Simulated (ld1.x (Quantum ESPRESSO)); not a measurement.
# Promethium: generating and testing a TM potential

Task: generate the file, and judge it by its errors in other configurations, its logarithmic derivatives, its ghosts and its cutoff.

The numbers are computed with ld1.x (Quantum ESPRESSO) 7.5 (PBE, scalar-relativistic, spin-unpolarised reference atom).

## 1. Settings

Typed settings, in words:

* element: promethium (Pm, Z = 61)
* type: norm-conserving Troullier–Martins (Kleinman–Bylander form)
* frozen core: [Kr] 4d10
* valence charge: 15
* reference configuration: 4f5 5s2 5p6 5d0 6s2 6p0
* partial waves: 5s (bound): rc 1.90 bohr; 5p (bound): rc 2.55 bohr; 5d (bound, empty): rc 3.80 bohr; 4f (bound): rc 1.55 bohr
* occupied shells without a wave: 6s
* local potential: the f channel
* core correction: not asked for

The outer shells as boxes (Hund's rule for the drawing; the calculation is spin-unpolarised):

```
[Kr] core
4d [↑↓][↑↓][↑↓][↑↓][↑↓]
4f [↑ ][↑ ][↑ ][↑ ][↑ ][  ][  ]
5s [↑↓]
5p [↑↓][↑↓][↑↓]
5d [  ][  ][  ][  ][  ]
6s [↑↓]
6p [  ][  ][  ]
```

An earlier all-electron run gives the scale for the radii.

All-electron outer shells of the reference configuration (PBE, scalar-relativistic, ld1.x):

| shell | level (eV) | outermost node (bohr) | outermost maximum (bohr) |
| --- | --- | --- | --- |
| 4p | -236.70 | 0.31 | 0.58 |
| 4d | -122.76 | 0.29 | 0.60 |
| 5s | -41.87 | 0.70 | 1.29 |
| 5p | -22.67 | 0.75 | 1.46 |
| 6s | -3.54 | 1.74 | 3.72 |
| 4f | -2.15 | – | 0.64 |
| 5d | -1.80 | 0.86 | 2.20 |
| 6p | -1.22 | 2.10 | 5.02 |

## 2. The generation run

Input file Pm.in:

```
 &input
   title='Pm', zed=61., rel=1, dft='PBE', iswitch=3,
   config='[Xe] 4f5 5d0 6s2 6p0',
   nld=4, rlderiv=4.10, eminld=-5.0, emaxld=5.0, deld=0.02
 /
 &inputp
   pseudotype=2, tm=.true., lloc=3,
   nlcc=.false.,
   file_pseudopw='Pm.UPF', file_wfcaegen='ae.wfc', file_wfcncgen='nc.wfc', file_beta='beta', file_chi='chi'
 /
4
5S  1  0   2.00   0.00  1.90  1.90  0.0
5P  2  1   6.00   0.00  2.55  2.55  0.0
5D  3  2   0.00   0.00  3.80  3.80  0.0
4F  4  3   5.00   0.00  1.55  1.55  0.0
 &test
   configts(1)='4f5 5s2 5p6 5d0 6s2 6p0'
 /
```

Command:

```console
$ ld1.x < Pm.in > Pm.out
```

What the program wrote to Pm.out (without the banner and most projector matrices):

```text
     Program LD1 v.7.5
     --------------------------- All-electron run ----------------------------

     Pm
     scalar relativistic calculation

     atomic number is 61.00
     dft =PBE   lsd =0 sic =0 latt =0  beta=0.20 tr2=1.0E-14
     Exchange-correlation= PBE
                           (   1   4   3   4   0   0   0)
     mesh =1259 r(mesh) = 100.89962 a.u. xmin = -7.00 dx = 0.01250
     1 Ry =  13.60569312 eV, c = 137.03599908

     n l     nl                  e(Ry)          e(Ha)          e(eV)
     1 0     1S 1( 2.00)     -3309.2406     -1654.6203    -45024.5119
     2 0     2S 1( 2.00)      -538.0379      -269.0189     -7320.3782
     2 1     2P 1( 6.00)      -480.4554      -240.2277     -6536.9290
     3 0     3S 1( 2.00)      -117.3281       -58.6640     -1596.3299
     3 1     3P 1( 6.00)       -99.2502       -49.6251     -1350.3677
     4 0     4S 1( 2.00)       -23.3280       -11.6640      -317.3940
     4 1     4P 1( 6.00)       -17.3969        -8.6985      -236.6970
     3 2     3D 1(10.00)       -74.4846       -37.2423     -1013.4152
     5 0     5S 1( 2.00)        -3.0775        -1.5388       -41.8717
     5 1     5P 1( 6.00)        -1.6663        -0.8331       -22.6710
     4 2     4D 1(10.00)        -9.0225        -4.5113      -122.7576
     4 3     4F 1( 5.00)        -0.1582        -0.0791        -2.1523
     5 2     5D 1( 0.00)        -0.1325        -0.0662        -1.8027
     6 0     6S 1( 2.00)        -0.2603        -0.1302        -3.5419
     6 1     6P 1( 0.00)        -0.0897        -0.0448        -1.2198

     final scf error:  4.2E-15 reached in  32 iterations

     Etot =  -20041.139296 Ry,  -10020.569648 Ha, -272673.591101 eV

     Ekin =   21377.325812 Ry,   10688.662906 Ha,  290853.334783 eV
     Encl =  -48731.525912 Ry,  -24365.762956 Ha, -663026.186972 eV
     Eh   =    7770.315099 Ry,    3885.157549 Ha,  105720.522701 eV
     Exc  =    -457.254295 Ry,    -228.627147 Ha,   -6221.261614 eV

     normalization and overlap integrals

     s(1S/1S) =  1.000000  <r> =   0.0232  <r2> =    0.0007  r(max) =   0.0148
     s(2S/2S) =  1.000000  <r> =   0.0990  <r2> =    0.0116  r(max) =   0.0843
     s(2P/2P) =  1.000000  <r> =   0.0871  <r2> =    0.0093  r(max) =   0.0673
     s(3S/3S) =  1.000000  <r> =   0.2605  <r2> =    0.0775  r(max) =   0.2379
     s(3P/3P) =  1.000000  <r> =   0.2588  <r2> =    0.0776  r(max) =   0.2350
     s(4S/4S) =  1.000000  <r> =   0.5929  <r2> =    0.3966  r(max) =   0.5497
     s(4P/4P) =  1.000000  <r> =   0.6278  <r2> =    0.4481  r(max) =   0.5779
     s(3D/3D) =  1.000000  <r> =   0.2362  <r2> =    0.0657  r(max) =   0.1924
     s(5S/5S) =  1.000000  <r> =   1.4405  <r2> =    2.3351  r(max) =   1.2861
     s(5P/5P) =  1.000000  <r> =   1.6938  <r2> =    3.2647  r(max) =   1.4574
     s(4D/4D) =  1.000000  <r> =   0.6882  <r2> =    0.5498  r(max) =   0.6000
     s(4F/4F) =  1.000000  <r> =   1.0687  <r2> =    1.6306  r(max) =   0.6387
     s(5D/5D) =  1.000000  <r> =   3.3295  <r2> =   13.9176  r(max) =   2.2015
     s(6S/6S) =  1.000000  <r> =   4.3769  <r2> =   21.7639  r(max) =   3.7215
     s(6P/6P) =  1.000000  <r> =   6.1009  <r2> =   42.8032  r(max) =   5.0235

     ------------------------ End of All-electron run ------------------------

     --------------------- Generating NC pseudopotential ---------------------

      Generating local pot.: lloc=3, matching radius rcloc =   1.5500

      Wfc   5S  rcut= 1.895  Using Troullier-Martins method

      Wfc   5P  rcut= 2.558  Using Troullier-Martins method

      Wfc   5D  rcut= 3.816  Using Troullier-Martins method

     ------------------- End of pseudopotential generation -------------------

     [... the all-electron block is printed once more ...]


     Computing logarithmic derivative in   4.08735
     Computing logarithmic derivative in   4.08735
     Computing the partial wave expansion
     R is outside the sphere for l=    0 j= 0.00
     R is outside the sphere for l=    1 j= 0.00
     R is outside the sphere for l=    2 j= 0.00
       no projector for channel:   3

     ---------------------- Testing the pseudopotential ----------------------

     Pm
     scalar relativistic calculation

     atomic number is 61.00   valence charge is 15.00
     dft =PBE   lsd =0 sic =0 latt =0  beta=0.20 tr2=1.0E-14
     mesh =1259 r(mesh) = 100.89962 xmin = -7.00 dx = 0.01250

     n l     nl             e AE (Ry)        e PS (Ry)    De AE-PS (Ry)
     4 3     4F   1( 5.00)       -0.15819       -0.15819       -0.00000
     1 0     5S   1( 2.00)       -3.07751       -3.07752        0.00000
     2 1     5P   1( 6.00)       -1.66629       -1.66629        0.00000
     3 2     5D   1( 0.00)       -0.13249       -0.13249        0.00000
     2 0     6S   1( 2.00)       -0.26032       -0.26220        0.00188
     3 1     6P   1( 0.00)       -0.08965       -0.09067        0.00101

     eps = 6.6E-15  iter = 29

     Etot =  -20041.139296 Ry,  -10020.569648 Ha, -272673.591101 eV
     Etotps =  -134.920097 Ry,     -67.460048 Ha,   -1835.681431 eV

     Ekin =     118.668820 Ry,      59.334410 Ha,    1614.571545 eV
     Encl =    -385.979383 Ry,    -192.989691 Ha,   -5251.517034 eV
     Ehrt =     122.229843 Ry,      61.114921 Ha,    1663.021731 eV
     Ecxc =     -15.911215 Ry,      -7.955607 Ha,    -216.483108 eV
     Epseu=      26.071839 Ry,      13.035919 Ha,     354.725436 eV

     ---------------------- End of pseudopotential test ----------------------
```

It took 6.4 s on 1 thread, shared host. This counts the later configuration tests of the new file too.

All-electron and pseudo partial waves u(r) = r·R(r), from the program's wave files:

| r (bohr) | 4f AE | 4f PS |
| --- | --- | --- |
| 0.190 | 0.2630 | 0.0337 |
| 0.380 | 0.7624 | 0.3581 |
| 0.570 | 0.9689 | 0.9030 |
| 0.760 | 0.9528 | 1.1242 |
| 0.950 | 0.8530 | 0.9800 |
| 1.140 | 0.7376 | 0.7737 |
| 1.330 | 0.6299 | 0.6326 |
| 1.520 | 0.5355 | 0.5355 |
| 1.710 | 0.4549 | 0.4549 |
| 1.900 | 0.3870 | 0.3870 |
| 2.090 | 0.3303 | 0.3303 |
| 2.280 | 0.2831 | 0.2831 |
| 2.470 | 0.2438 | 0.2438 |
| 2.660 | 0.2110 | 0.2110 |
| 2.850 | 0.1836 | 0.1836 |
| 3.040 | 0.1606 | 0.1606 |
| 3.230 | 0.1412 | 0.1412 |
| 3.420 | 0.1248 | 0.1248 |
| 3.610 | 0.1108 | 0.1108 |
| 3.800 | 0.0987 | 0.0987 |
| 3.990 | 0.0883 | 0.0883 |
| 4.180 | 0.0792 | 0.0792 |
| 4.370 | 0.0711 | 0.0711 |
| 4.560 | 0.0641 | 0.0641 |
| 4.750 | 0.0578 | 0.0578 |
| 4.940 | 0.0521 | 0.0521 |

[end of part 1 of 2]
